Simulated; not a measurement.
# GaP (buck sheet): nanoribbons, part 3 of 4

Aim: for GaP (buck sheet), find how edge energy and gap follow a ribbon's edge and width.

DFT PBE, scalar-relativistic, plane waves, PAW.

## Step 8: The output, continued: armchair ribbon, 7 formula units a period, edges capped with H

The log, continued:

```text
relax step  25: F+E_penalty+E_count = -31834.03490763 eV  Δ(F+E_penalty+E_count) = -4.630e-3 eV  max|allowed force component| = 1.094e-2 eV/Å  Δτ_max = 0.0777 Å  P = -0.014 GPa  Ω = 1497.277 Å³  energy of the carried Pulay correction = +2.660e-3 eV  fix = [a, b, alpha, beta, gamma]  reactions: a -0.025, b -0.015 GPa; alpha +0.003 GPa/rad  (8 SCF iters, dr2 threshold 7.94e-8 eV, accepted)
relax step  26: F+E_penalty+E_count = -31834.04069588 eV  Δ(F+E_penalty+E_count) = -5.788e-3 eV  max|allowed force component| = 6.845e-2 eV/Å  Δτ_max = 0.1464 Å  P = -0.031 GPa  Ω = 1496.145 Å³  energy of the carried Pulay correction = +2.747e-3 eV  fix = [a, b, alpha, beta, gamma]  reactions: a -0.027, b -0.051 GPa; alpha -0.005 GPa/rad  (12 SCF iters, accepted)
relax step  27: F+E_penalty+E_count = -31834.04557542 eV  Δ(F+E_penalty+E_count) = -4.880e-3 eV  max|allowed force component| = 8.840e-2 eV/Å  Δτ_max = 0.1951 Å  P = -0.053 GPa  Ω = 1495.026 Å³  energy of the carried Pulay correction = +2.833e-3 eV  fix = [a, b, alpha, beta, gamma]  reactions: a -0.040, b -0.084 GPa; alpha -0.005 GPa/rad  (8 SCF iters, dr2 threshold 2.93e-7 eV, accepted)
relax step  28: F+E_penalty+E_count = -31834.04962495 eV  Δ(F+E_penalty+E_count) = -4.050e-3 eV  max|allowed force component| = 7.435e-2 eV/Å  Δτ_max = 0.1688 Å  P = -0.058 GPa  Ω = 1493.914 Å³  energy of the carried Pulay correction = +2.919e-3 eV  fix = [a, b, alpha, beta, gamma]  reactions: a -0.038, b -0.101 GPa; alpha -0.006 GPa/rad  (8 SCF iters, dr2 threshold 4.88e-7 eV, accepted)
relax step  29: F+E_penalty+E_count = -31834.05094018 eV  Δ(F+E_penalty+E_count) = -1.315e-3 eV  max|allowed force component| = 5.202e-2 eV/Å  Δτ_max = 0.0293 Å  P = -0.008 GPa  Ω = 1494.016 Å³  energy of the carried Pulay correction = +2.911e-3 eV  fix = [a, b, alpha, beta, gamma]  reactions: a -0.009, b -0.009 GPa; alpha +0.005 GPa/rad  (7 SCF iters, dr2 threshold 3.46e-7 eV, accepted)
relax step  30: F+E_penalty+E_count = -31834.05231610 eV  Δ(F+E_penalty+E_count) = -1.376e-3 eV  max|allowed force component| = 2.662e-2 eV/Å  Δτ_max = 0.1043 Å  P = -0.032 GPa  Ω = 1493.144 Å³  energy of the carried Pulay correction = +2.978e-3 eV  fix = [a, b, alpha, beta, gamma]  reactions: a -0.022, b -0.051 GPa; alpha +0.000 GPa/rad  (8 SCF iters, dr2 threshold 1.69e-7 eV, accepted)
relax step  31: F+E_penalty+E_count = -31834.05258354 eV  Δ(F+E_penalty+E_count) = -2.674e-4 eV  max|allowed force component| = 2.712e-2 eV/Å  Δτ_max = 0.0399 Å  P = -0.016 GPa  Ω = 1492.429 Å³  energy of the carried Pulay correction = +3.033e-3 eV  fix = [a, b, alpha, beta, gamma]  reactions: a -0.006, b -0.040 GPa; alpha -0.007 GPa/rad  (8 SCF iters, dr2 threshold 4.43e-8 eV, accepted)
relax step  32: F+E_penalty+E_count = -31834.05295413 eV  Δ(F+E_penalty+E_count) = -3.706e-4 eV  max|allowed force component| = 1.061e-2 eV/Å  Δτ_max = 0.0209 Å  P = -0.015 GPa  Ω = 1492.138 Å³  energy of the carried Pulay correction = +3.056e-3 eV  fix = [a, b, alpha, beta, gamma]  reactions: a -0.002, b -0.041 GPa; alpha +0.002 GPa/rad  (7 SCF iters, dr2 threshold 4.60e-8 eV, accepted)
Basis set: ecut = 420 eV, 29159 PW (Γ), exchange–correlation on 320×144×90 points (8 copies of the dense FFT grid, shifted against one another)
Initial wavefunctions: pseudopotential atomic-orbital guess (no wavefunctions were taken with the density)
iter 1 solved again at ethr=5.58e-7 eV; its pass at ethr=3.10e-3 eV (dr2=7.26e-4 eV) is discarded
SCF iter   1: F=—  HF=-31834.050256 eV  |F-HF|=—  |Δ(HF+E_count)|=         —  Δρ=2.20e-5  dr2=1.14e-6  ethr=5.58e-7  ⟨swp⟩=4.3  Hψ=2128  notcnv=0
eigensolver tolerance schedule: the retry pair's looser diagonalisation over-reported the residual by 638.00 of it (diagonalisation noise at 0.13 of the residual, at the tolerance the schedule requests for it); recorded, not acted on — ethr = c·dr2/N_el stays at c = 1.0e-1
preconditioner: auto → Resta (q_TF=auto, 1.817 Å⁻¹)  ε∞=1.7  [insulator: Δε(μ)=2.153 eV  Ē_g=13.344 eV  σ=0.050 eV  W_gap=1.00  n_scr=150 (ndim 8)  ℏωp=11.0 eV  f_vac=0.683  D(μ)=0.00/eV (n_scr^D=0)  ε∞_Penn≈1.7  vacuum switching on, ρ_ref=1.3e-2 e/Å³]
SCF iter   2: F=—  HF=-31834.050275 eV  |F-HF|=—  |Δ(HF+E_count)|=   1.81e-5  Δρ=1.43e-5  dr2=8.52e-7  ethr=8.74e-10  ⟨swp⟩=3.0  Hψ=474  notcnv=0
SCF iter   3: F=—  HF=-31834.050276 eV  |F-HF|=—  |Δ(HF+E_count)|=   1.20e-6  Δρ=3.26e-6  dr2=4.74e-8  ethr=6.55e-10  ⟨swp⟩=2.3  Hψ=437  notcnv=0
SCF iter   4: F=—  HF=-31834.050276 eV  |F-HF|=—  |Δ(HF+E_count)|=   2.33e-8  Δρ=4.96e-7  dr2=6.39e-9  ethr=3.65e-11  ⟨swp⟩=2.0  Hψ=444  notcnv=0
SCF iter   5: F=—  HF=-31834.050276 eV  |F-HF|=—  |Δ(HF+E_count)|=  3.57e-10  Δρ=2.45e-7  dr2=4.67e-10  ethr=4.92e-12  ⟨swp⟩=2.7  Hψ=307  notcnv=0
SCF iter   6: F=-31834.050276 eV  HF=-31834.050276 eV  |F-HF|=7.64e-11  |Δ(HF+E_count)|=  5.71e-10  Δρ=9.13e-8  dr2=4.22e-11  ethr=1.00e-12  ⟨swp⟩=9.7  Hψ=1502  notcnv=0
SCF 33 converged in 6 iterations: F = -31834.050276 eV  dr2 = 4.22e-11
relax step  33: F+E_penalty+E_count = -31834.05027580 eV  Δ(F+E_penalty+E_count) = +2.678e-3 eV  max|allowed force component| = 1.031e-2 eV/Å  Δτ_max = 0.0000 Å  P = -0.017 GPa  Ω = 1492.138 Å³  fix = [a, b, alpha, beta, gamma]  reactions: a -0.002, b -0.042 GPa; alpha +0.002 GPa/rad  stress off target by 5.32e-3 GPa on what of the cell is left free  SCF on the basis re-selected at this cell (its energy is not comparable with the rows above)  (6 SCF iters)
basis re-selected at this cell: Δ(F+E_penalty+E_count) = +2.678e-3 eV, ΔP = -0.001 GPa vs the last step (what re-selecting the basis moved, of the pressure what is left beyond the Pulay correction that the steps carried, after the strain that the cell walked since its last selection, with what the two solves' SCF thresholds leave and, on support functions, any second-order correction that the steps lacked; it is no measure of the basis error at this ecutwfc). The dense FFT grid was sized anew with the basis: this SCF ran on 160×72×45 points, the steps before it on 160×72×48, so part of this shift can come from that change (see relax.cell in the input reference). This SCF's stress stands 5.32e-3 GPa from its target on what of the cell is left free (relax.cell.stress_tol is 3.00e-2 GPa) and its largest allowed force component is 1.03e-2 eV/Å (relax.f_tol is 2.00e-2 eV/Å): within both
WARN: The output density's exchange-correlation potential varies sharply where the density is thin. Do not read a vacuum level from v_tot or v_xc, or from such a field of the output density. On a cell that repeats whose density bears no net charge and no dipole along the vacuum's axis use v_es (v_loc + v_h of the components); under efield.dipole_correction with no amplitude use v_es + v_field, which holds any external_charges[].barrier, or the levels of the report's work_function block, which leave it out; under a non-zero efield.amplitude the vacuum is tilted and has no level; on a cell that repeats and bears such a dipole with no correction it is tilted too, and efield.dipole_correction with no amplitude gives each side of its ramp a level where efield: is served; in a cell that repeats whose density bears a net charge (total_charge, or a fill off its count) it is curved and has none; of a slab under crystal.periodic whose density bears no net charge use v_es, which has a level on each side, short of where the two are joined; of another it falls or rises all the way out and has none; of a slab beside external_charges read slab_vacuum_level instead, which it has where they leave it neutral. The grid or the basis barely resolves most such structure, and the values can differ between equally converged runs; as a rule a tighter scf.convergence.dr2_threshold does not remove it. Where the density itself ripples (under the LDA too) a higher basis.ecutwfc lessens it. The files hold the spikes' plane waves up to the density's cutoff. Files: v_tot_of_output_density and the like, and their columns of v_z.tsv (output.write_potential); v_xc_of_output_density and the like, and their columns of v_comp_z.tsv (output.write_potential_components). Measured: with its Gaussian average of σ = 0.25 Å subtracted twice, the exchange-correlation potential is over 0.1 eV at 14326 of the grid points where the equally averaged density (valence and model cores) is under 1e-3 e/Å³, and 1.65 eV at the most among them, at an averaged density of 2.3e-5 e/Å³. The input density's (outcome.potential() and, of a run that writes arrays, v_tot and v_xc) is over 0.1 eV, so measured, at 14321 points of its own thin density, 1.65 eV at the most. See output.write_potential in the manual, Limitations
SCF converged after 6 iterations
Free energy (F): -31834.050276 eV
Harris-Foulkes:  -31834.050276 eV  (|F-HF|=7.64e-11)
Internal energy: -31834.050276 eV  (E = F + TS)
E sigma→0 (E₀):  -31834.050276 eV
Fermi energy:    -2.229883 eV
--- Per-component energies (eV) ---
  E_band       = -1650.271782
  E_kinetic    = 1337.810190
  E_local      = -54595.345221  (includes V_loc(G=0)·N_el)
  E_nonlocal   = 3210.736072
  E_hartree    = 26088.917284
  E_xc         = -940.436534
  E_vxc        = -863.224927  (∫ρ·V_xc dr)
  E_paw        = -17900.337409  (= ΣΔE_a)
  E_vpaw       = -2918.076829  (= ΣTr[D̂ρ^β])
  E_aug_tail   = -0.005557  (compensation charges beyond the density's cutoff)
  E_ewald      = 10964.610900
  E_smearing   = -0.000000  (= −TS)
  E_closure    = -0.000000  (closes the sum)
  Σ components = -31834.050276   (vs F -31834.050276, Δ=0.00e0)
--- Forces (eV/Å), atoms counted from 1 ---
  atom   1  Ga    -0.00299361    -0.00605873    -0.00324780
  atom   2  Ga    -0.00556517     0.00060162    -0.00184618
  atom   3  Ga     0.00000000     0.00984187     0.00669718
  atom   4  Ga    -0.00234364     0.00167905    -0.00371082
  atom   5  Ga     0.00299361    -0.00605873    -0.00324780
  atom   6  Ga     0.00234364     0.00167905    -0.00371082
  atom   7  Ga     0.00556517     0.00060162    -0.00184618
  atom   8  P      0.00071573    -0.00275302     0.00513094
  atom   9  P     -0.00585312    -0.00326681    -0.00628774
  atom  10  P      0.00941321    -0.00637953     0.00542016
  atom  11  P      0.00585312    -0.00326681    -0.00628774
  atom  12  P      0.00000000    -0.00785368     0.00678299
  atom  13  P     -0.00071573    -0.00275302     0.00513094
  atom  14  P     -0.00941321    -0.00637953     0.00542016
  atom  15  H      0.00087535     0.00487279    -0.00079233
  atom  16  H     -0.00087535     0.00487279    -0.00079233
  atom  17  H     -0.00110631     0.01031164    -0.00140726
  atom  18  H      0.00110631     0.01031164    -0.00140726
  max |Σ_I F_I| component: 2.22e-6 eV/Å
--- Stress (GPa, compression-positive) ---
       -0.002419      -0.000000      -0.000000
       -0.000000      -0.042320      -0.001807
       -0.000000      -0.001807      -0.005316
  P = ⅓ Tr σ = -0.0167 GPa (-0.167 kbar)
--- Band table (eV) ---
  k-point 0: bands = ["-17.4554", "-17.4184", "-17.4059", "-17.3861", "-17.3638", "-17.3497", "-17.3354", "-17.3240", "-17.3150", "-17.3107", "-17.3086", "-17.2943", "-17.2926", "-17.2906", "-17.2860", "-17.2847", "-17.2804", "-17.2796", "-17.2743", "-17.2633", "-17.2569", "-17.2538", "-17.2434", "-17.2420", "-17.2273", "-17.2262", "-17.2211", "-17.2049", "-17.1944", "-17.1846", "-17.1841", "-17.1499", "-17.1497", "-17.1272", "-17.1264", "-13.8341", "-13.5880", "-13.2012", "-12.6940", "-12.2247", "-12.0472", "-11.9897", "-8.9836", "-8.9453", "-8.8676", "-8.5193", "-7.8382", "-7.0425", "-6.7256", "-6.5174", "-6.0146", "-6.0072", "-5.8013", "-5.3737", "-5.1356", "-4.9066", "-4.8346", "-4.0880", "-4.0196", "-3.8123", "-3.8007", "-3.6447", "-3.4375", "-3.3782", "-3.3065", "-1.1532", "-0.6707", "-0.5669", "-0.2037", "-0.1752", "-0.0210", "0.2201", "0.4278", "0.5378", "0.8216", "1.0854", "1.3679", "1.5827", "1.5845", "1.8589", "1.9633", "2.2058", "2.2471"]
  k-point 1: bands = ["-17.4502", "-17.4153", "-17.4101", "-17.3873", "-17.3741", "-17.3490", "-17.3413", "-17.3220", "-17.3146", "-17.3087", "-17.3058", "-17.2952", "-17.2902", "-17.2895", "-17.2859", "-17.2842", "-17.2817", "-17.2792", "-17.2755", "-17.2658", "-17.2576", "-17.2556", "-17.2389", "-17.2383", "-17.2268", "-17.2265", "-17.2190", "-17.2038", "-17.1965", "-17.1841", "-17.1837", "-17.1486", "-17.1484", "-17.1277", "-17.1270", "-13.7318", "-13.5024", "-13.1464", "-12.6935", "-12.3862", "-12.2401", "-12.1781", "-8.8953", "-8.7844", "-8.5917", "-8.5354", "-8.0364", "-7.1528", "-6.6132", "-6.4964", "-6.1152", "-5.7090", "-5.5536", "-5.1320", "-5.1081", "-4.8192", "-4.7072", "-4.2476", "-4.1804", "-3.8764", "-3.7518", "-3.7482", "-3.7247", "-3.5008", "-3.4690", "-1.0634", "-0.5748", "-0.4537", "-0.2122", "-0.1321", "0.0269", "0.2140", "0.3044", "0.5234", "0.6042", "0.8237", "1.1875", "1.3436", "1.4191", "1.7443", "1.8783", "2.1311", "2.1773"]
  k-point 2: bands = ["-17.4376", "-17.4212", "-17.4064", "-17.3904", "-17.3890", "-17.3516", "-17.3493", "-17.3163", "-17.3136", "-17.3071", "-17.3014", "-17.2994", "-17.2875", "-17.2875", "-17.2853", "-17.2839", "-17.2824", "-17.2787", "-17.2774", "-17.2690", "-17.2587", "-17.2575", "-17.2326", "-17.2325", "-17.2266", "-17.2261", "-17.2137", "-17.2029", "-17.2029", "-17.1832", "-17.1830", "-17.1457", "-17.1457", "-17.1290", "-17.1283", "-13.4435", "-13.2900", "-13.0684", "-12.8339", "-12.7670", "-12.4568", "-12.4229", "-8.8820", "-8.8049", "-8.4204", "-8.2204", "-7.6144", "-7.5815", "-6.7668", "-6.2281", "-6.2131", "-5.0907", "-5.0756", "-4.9113", "-4.7561", "-4.6395", "-4.5807", "-4.4605", "-4.3680", "-4.3591", "-4.1613", "-3.9775", "-3.9410", "-3.6623", "-3.6579", "-0.8164", "-0.4414", "-0.4257", "-0.3823", "-0.2284", "-0.0439", "-0.0080", "0.4046", "0.5222", "0.5367", "0.7818", "0.8192", "1.0994", "1.2981", "1.4995", "1.6879", "2.1935", "2.2465"]
--- Relaxed structure (32 steps of the walk, 31 accepted, 1 SCFs on fresh bases) ---
  F+E_penalty+E_count = -31834.05027580 eV   max|allowed force component| = 1.031e-2 eV/Å   (the final SCF, on the basis selected at the relaxed cell)
  cell:  # Å, volume = 1492.1384 Å³
    - [23.4, 1.4520256540788023e-126, 4.3711516643057215e-127]
    - [6.0190807028052915e-127, 9.7, 1.5436094888093461e-112]
    - [1.2609942929352284e-127, 1.0742337886759634e-112, 6.573875896603013]
  atoms:
    - { symbol: Ga, position: [0.637324972214836, 0.5430464080829998, 0.32775461619685786] }
    - { symbol: Ga, position: [0.6670423465009139, 0.36825483175637513, 0.8388213450334653] }
    - { symbol: Ga, position: [0.5, 0.7093323993044583, 0.3324041755734851] }
    - { symbol: Ga, position: [0.5760534218988, 0.666243008665814, 0.8314596220460994] }
    - { symbol: Ga, position: [0.36267502778516414, 0.5430464080829998, 0.32775461619685786] }
    - { symbol: Ga, position: [0.42394657810119996, 0.666243008665814, 0.8314596220460994] }
    - { symbol: Ga, position: [0.3329576534990862, 0.3682548317563752, 0.8388213450334653] }
    - { symbol: P, position: [0.7007564754046347, 0.39514672314762905, 0.16490244297349418] }
    - { symbol: P, position: [0.5875622524673424, 0.718933585079669, 0.17169138926052194] }
    - { symbol: P, position: [0.6545611061301956, 0.5742811150177618, 0.6706619813424306] }
    - { symbol: P, position: [0.4124377475326575, 0.718933585079669, 0.17169138926052194] }
    - { symbol: P, position: [0.5, 0.7725552881059214, 0.6714254367007377] }
    - { symbol: P, position: [0.299243524595365, 0.39514672314762905, 0.16490244297349418] }
    - { symbol: P, position: [0.34543889386980436, 0.5742811150177618, 0.6706619813424306] }
    - { symbol: H, position: [0.6665449131946581, 0.22640293824309352, 0.7258376230631953] }
    - { symbol: H, position: [0.3334550868053422, 0.22640293824309368, 0.7258376230631953] }
    - { symbol: H, position: [0.6817080435892329, 0.26933989840146827, 0.2560030415468245] }
    - { symbol: H, position: [0.3182919564107673, 0.2693398984014683, 0.2560030415468245] }
--- Löwdin populations: 18 sites ---
  site symbol       q [e]
     0     Ga     12.8020
     1     Ga     12.7217
     2     Ga     12.8154
     3     Ga     12.8206
     4     Ga     12.8020
     5     Ga     12.8206
     6     Ga     12.7217
     7      P      5.0625
     8      P      5.1119
     9      P      5.1280
    10      P      5.1119
    11      P      5.1093
    12      P      5.0625
    13      P      5.1280
    14      H      1.0720
    15      H      1.0720
    16      H      0.9510
    17      H      0.9510
  spilling = 0.005660 (of n_electrons = 130.000000)
```

It took 8.1 min on 4 threads of Arm Neoverse V2, shared host; peak memory 2.2 GiB.

The steps of the relaxation, one in 2:

```tsv
step	energy from step 1 (eV/cell)	largest force component (eV/Å)	pressure (GPa)	volume (Å³)
1	0.0000	0.3839	-0.11	1532.22
3	-0.3671	0.6739	-0.03	1530.37
5	-0.5644	0.3366	-0.09	1524.89
7	-0.6737	0.1306	-0.04	1521.57
9	-0.7448	0.2409	-0.11	1517.38
11	-0.8319	0.0908	-0.05	1514.97
13	-0.9101	0.0743	-0.03	1511.91
15	-0.9692	0.1987	-0.07	1508.74
17	-1.0220	0.0375	-0.03	1505.97
19	-1.0573	0.0660	-0.01	1502.51
21	-1.0775	0.1403	-0.09	1499.72
23x	-1.0690	0.4131	0.14	1498.57
25	-1.1044	0.0109	-0.01	1497.28
27	-1.1151	0.0884	-0.05	1495.03
29	-1.1204	0.0520	-0.01	1494.02
31	-1.1221	0.0271	-0.02	1492.43
33	-1.1198	0.0103	-0.02	1492.14
```

Step 1 is the start. Step 33 repeats the geometry before on a plane-wave basis chosen anew for that cell, so the energy can jump there without any move; the table keeps such jumps. 1 step was tried and not accepted (23; marked x where the table lists them).

| input's cell | before | after | change |
| --- | --- | --- | --- |
| a (Å) | 23.400 | 23.400 | +0.0 % |
| b (Å) | 9.700 | 9.700 | +0.0 % |
| c (Å) | 6.750 | 6.574 | -2.6 % |
| volume (Å³/atom) | 85.12 | 82.90 | -2.6 % |

The largest move, 4.27 Å, apart from the change of the cell, is shared by several atoms, H16 among them.

Per atom:

```tsv
atom	Löwdin electrons
Ga1	12.80
Ga2	12.72
Ga3	12.82
Ga4	12.82
Ga5	12.80
Ga6	12.82
Ga7	12.72
P8	5.06
P9	5.11
P10	5.13
P11	5.11
P12	5.11
P13	5.06
P14	5.13
H15	1.07
H16	1.07
H17	0.95
H18	0.95
```

The Löwdin counts miss 0.74 of the 130 electrons, which the atomic orbitals do not span, so they are no charges.

Density in a lattice plane of the grid's cell (edges 23.40 and 6.57 Å, at 0.709 of the third edge), which holds Ga and P.

Values in e/Å³, 6 rows by 12 columns:
```
 0.00  0.00  0.00  0.00  0.06  7.07  0.26  7.07  0.06  0.00  0.00  0.00
 0.00  0.00  0.00  0.00  0.16  0.17  0.59  0.17  0.16  0.00  0.00  0.00
 0.00  0.00  0.00  0.00  0.05  0.03  0.52  0.03  0.05  0.00  0.00  0.00
 0.01  0.00  0.00  0.00  0.02  0.31 43.14  0.31  0.02  0.00  0.00  0.00
 0.00  0.00  0.00  0.00  0.04  0.12  0.25  0.12  0.04  0.00  0.00  0.00
 0.00  0.00  0.00  0.00  0.01  0.56  0.04  0.56  0.01  0.00  0.00  0.00
```
Columns run along the first of these edges and rows up along the second, over one cell in 12 and 6 even steps from the bottom left corner. Atoms in the plane (fractional): Ga at (0.50, 0.33), P at (0.59, 0.17), P at (0.41, 0.17).

ELF in the same plane.

Ten even steps from '0' (0.00) to '9' (0.84):
```
000000155304640355100000
000000399738583799300000
000000033104740133000000
000000001774347710000000
000000004909390940000000
000000000594049500000000
```
Columns run along the first of these edges and rows up along the second, over one cell in 24 and 6 even steps from the bottom left corner. Atoms in the plane (fractional): Ga at (0.50, 0.33), P at (0.59, 0.17), P at (0.41, 0.17).

Both are smooth fields of the valence electrons: close to the nuclei they are not physical.

Outside the cores ELF peaks at 1.00 beside H, off the lines to its neighbours, 1.0 Å from H; 1.00 at H; 0.97 beside P, off the lines to its neighbours, 1.0 Å from P.

## Step 9: A further run, with the input changed

The input, input.yaml:

```yaml
crystal:
  lattice:
    - [23.4, 0.0, 0.0]
    - [0.0, 9.7, 0.0]
    - [0.0, 0.0, 6.5738758966]
  atoms:
    - { symbol: Ga, position: [0.6373249722, 0.5430464081, 0.3277546162] }
    - { symbol: Ga, position: [0.6670423465, 0.3682548318, 0.838821345] }
    - { symbol: Ga, position: [0.5, 0.7093323993, 0.3324041756] }
    - { symbol: Ga, position: [0.5760534219, 0.6662430087, 0.831459622] }
    - { symbol: Ga, position: [0.3626750278, 0.5430464081, 0.3277546162] }
    - { symbol: Ga, position: [0.4239465781, 0.6662430087, 0.831459622] }
    - { symbol: Ga, position: [0.3329576535, 0.3682548318, 0.838821345] }
    - { symbol: P, position: [0.7007564754, 0.3951467231, 0.164902443] }
    - { symbol: P, position: [0.5875622525, 0.7189335851, 0.1716913893] }
    - { symbol: P, position: [0.6545611061, 0.574281115, 0.6706619813] }
    - { symbol: P, position: [0.4124377475, 0.7189335851, 0.1716913893] }
    - { symbol: P, position: [0.5, 0.7725552881, 0.6714254367] }
    - { symbol: P, position: [0.2992435246, 0.3951467231, 0.164902443] }
    - { symbol: P, position: [0.3454388939, 0.574281115, 0.6706619813] }
    - { symbol: H, position: [0.6665449132, 0.2264029382, 0.7258376231] }
    - { symbol: H, position: [0.3334550868, 0.2264029382, 0.7258376231] }
    - { symbol: H, position: [0.6817080436, 0.2693398984, 0.2560030415] }
    - { symbol: H, position: [0.3182919564, 0.2693398984, 0.2560030415] }
basis:
  ecutwfc: 420
kpoints:
  mp_grid: { grid: [1, 1, 5] }
hamiltonian:
  xc: pbe
  hubbard: { sites: [{ species: P, l: p, u_eff: 40.0 }] }
scf:
  occupations: { method: gaussian, width: 0.05 }
  max_iter: 75
output:
  forces: true
  eigenvalues: true
  stress: true
```

Run with:

```bash
dft run input.yaml --threads 4 --pin off --max-ram 11264MiB --backend cpu --events-out ev --progress --plain --runs-dir out
```

The program printed, shortened:

```text
Warning: RAYON_NUM_THREADS=4 ignored (pool sized by the plan → 4); use --threads N
Ga: projections on atomic orbitals take those of the free atom [Ar] 3d10 4s2 4p1, of charge +0.00 (hamiltonian.pseudopotentials.projection_atoms); the dataset's partial waves leave at most 1.1e-6 of an orbital's norm unspanned inside its sphere
[...]
  atom   5  Ga    -0.88213346     2.50965290     1.61182418
  atom   6  Ga    -2.97479218     4.61090337     0.43563799
  atom   7  Ga    -0.43755932    -1.13525933    -3.23673640
  atom   8  P      3.22419553     0.08521872     0.20166630
[...]
--- Stress (GPa, compression-positive) ---
        0.697615       0.000000       0.000000
        0.000000       0.415818       0.074489
        0.000000       0.074491       2.589501
  P = ⅓ Tr σ = 1.2343 GPa (12.343 kbar)
--- Band table (eV) ---
[...]
Occupation matrices written to <dir>
```

Wall time 43 s (4 threads of Arm Neoverse V2, shared host); peak memory 2.2 GiB.

(Part 3 of 4 ends here.)
